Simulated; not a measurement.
Task: a single point from an input written key by key of C2H9AlOSi, SMILES [CH3][Al]([OH])[CH2][SiH3], with the DFT code, driven from Python. Give the script and its output. Use: B3LYP, cc-pVDZ basis, multiplicity 1.

```yaml
atoms:
  - { symbol: C, position_ang: [-1.7024, 1.1338, -0.5612] }
  - { symbol: Al, position_ang: [-0.7555, -0.5432, -0.6552] }
  - { symbol: O, position_ang: [-0.9469, -1.6287, -2.1340] }
  - { symbol: C, position_ang: [0.5193, -1.0508, 0.8439] }
  - { symbol: Si, position_ang: [1.7665, 0.2328, 1.0521] }
  - { symbol: H, position_ang: [-2.3556, 1.3151, -1.4965] }
  - { symbol: H, position_ang: [-1.0041, 2.0206, -0.4847] }
  - { symbol: H, position_ang: [-2.3811, 1.1915, 0.3053] }
  - { symbol: H, position_ang: [-0.1972, -1.3064, -2.6927] }
  - { symbol: H, position_ang: [0.9240, -2.0356, 0.6429] }
  - { symbol: H, position_ang: [-0.1594, -1.1477, 1.8011] }
  - { symbol: H, position_ang: [2.5732, 0.3651, -0.1486] }
  - { symbol: H, position_ang: [1.0844, 1.5594, 1.3592] }
  - { symbol: H, position_ang: [2.6218, -0.1352, 2.1972] }
```

The script, `c2h9alosi_deck.py`:
```python
"""Run C2H9AlOSi from an input written out key by key."""

import dft

DECK = """
crystal:
  periodic: [false, false, false]
  atoms:
    - { symbol: C, position_ang: [-1.7024, 1.1338, -0.5612] }
    - { symbol: Al, position_ang: [-0.7555, -0.5432, -0.6552] }
    - { symbol: O, position_ang: [-0.9469, -1.6287, -2.134] }
    - { symbol: C, position_ang: [0.5193, -1.0508, 0.8439] }
    - { symbol: Si, position_ang: [1.7665, 0.2328, 1.0521] }
    - { symbol: H, position_ang: [-2.3556, 1.3151, -1.4965] }
    - { symbol: H, position_ang: [-1.0041, 2.0206, -0.4847] }
    - { symbol: H, position_ang: [-2.3811, 1.1915, 0.3053] }
    - { symbol: H, position_ang: [-0.1972, -1.3064, -2.6927] }
    - { symbol: H, position_ang: [0.924, -2.0356, 0.6429] }
    - { symbol: H, position_ang: [-0.1594, -1.1477, 1.8011] }
    - { symbol: H, position_ang: [2.5732, 0.3651, -0.1486] }
    - { symbol: H, position_ang: [1.0844, 1.5594, 1.3592] }
    - { symbol: H, position_ang: [2.6218, -0.1352, 2.1972] }
basis:
  gaussian: { orbitals: cc-pVDZ }
hamiltonian:
  xc: b3lyp
"""

session = dft.Session.from_yaml(DECK)
report = session.plan(threads=1).execute().report

for key in ("converged", "free_energy_ev", "reference_energy_ev", "n_frozen", "n_occupied", "n_virtual"):
    print(f"{key:22s} {report[key]}")
symbols = ["C", "Al", "O", "C", "Si", "H", "H", "H", "H", "H", "H", "H", "H", "H"]
field = report["mean_field"]
print("<S^2> =", round(abs(field["state"]["spin_squared"]), 4), " all-electron relativity setting:", field["relativity"])
print("passes:", field["passes"])
if "symmetry" in field:
    print("occupied orbitals by irrep:", field["symmetry"]["occupied"])
```

Output of `python c2h9alosi_deck.py`:
```text
converged              True
free_energy_ev         -18744.683122052917
reference_energy_ev    -18744.683122052917
n_frozen               0
n_occupied             [28, 28]
n_virtual              [95, 95]
<S^2> = 0.0  all-electron relativity setting: none
passes: {'evaluations': 14, 'products': 12}
occupied orbitals by irrep: [{'A': 28}, {'A': 28}]
```

Notes:
- Total energies depend on the basis set; only differences at equal settings carry meaning.
- The geometry is a force-field or estimated start, not a minimum of this method, and the basis set is short of its limit.
- b3lyp holds the VWN-RPA fit, as in Gaussian; the form of ORCA and Turbomole is b3lyp5.
- It ran for 5.3 s on 1 thread of Arm Neoverse V1 (shared host), peak memory 0.3 GiB.
